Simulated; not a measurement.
# Ta2InSe4: one candidate of a structure search

Where does this trial cell of Ta2InSe4 go when cell and atoms are let free?

Method: DFT PBE+D3(BJ), scalar-relativistic, plane waves, PAW.

## Step 1: The starting structure

Symmetry: P-6m2, No. 187, hexagonal system. The conventional cell has a = 3.864 Å, b = 3.864 Å, c = 12.160 Å, α = 90.00°, β = 90.00°, γ = 120.00°. Around Ta (site symmetry 3m) lie 6 Se at 2.67 Å and 1 In at 3.03 Å. In (site symmetry -6m2) has 6 Se at 2.72 Å and 2 Ta at 3.03 Å in its first shell of neighbours. Se (site symmetry 3m) is surrounded by 3 Ta at 2.67 Å and 3 In at 2.72 Å. Se (site symmetry 3m) is surrounded by 3 Ta at 2.67 Å.

Structure file:

```
Ta In Se
1.0
     3.86425    0.00000    0.00000
    -1.93213    3.34654    0.00000
     0.00000    0.00000   12.15978
Ta In Se
2 1 4
Direct
  0.00000 0.00000 0.75078
  0.00000 0.00000 0.24922
  0.00000 0.00000 0.00000
  0.33333 0.66667 0.87204
  0.66667 0.33333 0.62953
  0.66667 0.33333 0.37047
  0.33333 0.66667 0.12796
```

The cell is invented: In between sheets of the LuS2 type, stage 2 (P-6m2, No. 187). Lengths come from tabulated atomic sizes and are only a guess.

## Step 2: A first look at the guess

File input.yaml:

```yaml
crystal:
  lattice:
    - [3.86425082, 0.0, 0.0]
    - [-1.93212541, 3.34653938, 0.0]
    - [0.0, 0.0, 12.15978185]
  atoms:
    - { symbol: Ta, position: [0.0, 0.0, 0.75078409] }
    - { symbol: Ta, position: [0.0, 0.0, 0.24921591] }
    - { symbol: In, position: [0.0, 0.0, 0.0] }
    - { symbol: Se, position: [0.33333333, 0.66666667, 0.87204283] }
    - { symbol: Se, position: [0.66666667, 0.33333333, 0.62952535] }
    - { symbol: Se, position: [0.66666667, 0.33333333, 0.37047465] }
    - { symbol: Se, position: [0.33333333, 0.66666667, 0.12795717] }
basis:
  ecutwfc: 420
kpoints:
  mp_grid: { grid: [6, 6, 2] }
hamiltonian:
  xc: pbe
  dispersion: d3bj
scf:
  occupations: { method: gaussian, width: 0.1 }
  lower_state_search: "off"
output:
  forces: true
  stress: true
  eigenvalues: true
```

Command:

```
dft run input.yaml --threads 1 --pin off --max-ram 2560MiB --backend cpu --events-out ev --progress --plain --runs-dir out
```

Further runs follow: spin check on a coarse mesh; rough relaxation on the coarse mesh; relaxation on the finer mesh.

Q: Predict the outcome of this session. Wanted: conventional cell; volume; energy over the elements; gap on the mesh.

The runs gave:

| quantity | value |
| --- | --- |
| symmetry at the end (tolerance 0.05 Å) | space group P-6m2 (No. 187) |
| conventional cell | a = 3.420 Å, b = 3.420 Å, c = 15.661 Å, α = 90.00°, β = 90.00°, γ = 120.00° |
| volume | 22.66 Å³/atom |
| energy over the elements | -0.65 eV/atom |
| gap on the mesh | none (metal) |

The space group P-6m2 (No. 187) is kept, and the volume per atom grows by 0.9 % from the first guess. A negative formation energy is needed for stability but isn't enough; other structures and compounds were not set against it here. No finished test with a distortion of lower symmetry is shown, so the end may be a saddle point. Spin-orbit coupling is left out for Ta. A spin-polarised run here lost its starting moments, which speaks against magnetism, though one start doesn't rule it out. Other magnetic orders were not searched.

Wall time of the runs with 7 atoms in the input, where recorded: PBE+D3(BJ) single point (3 runs), 21 to 91 s each; PBE+D3(BJ) cell relaxation (2 runs), 4.2 to 10 min each. They ran on one thread of Intel Xeon at 2.5 GHz (Skylake/Cascade Lake). Each time covers all that its run computed. The hosts were shared with other jobs. The program was a development build.
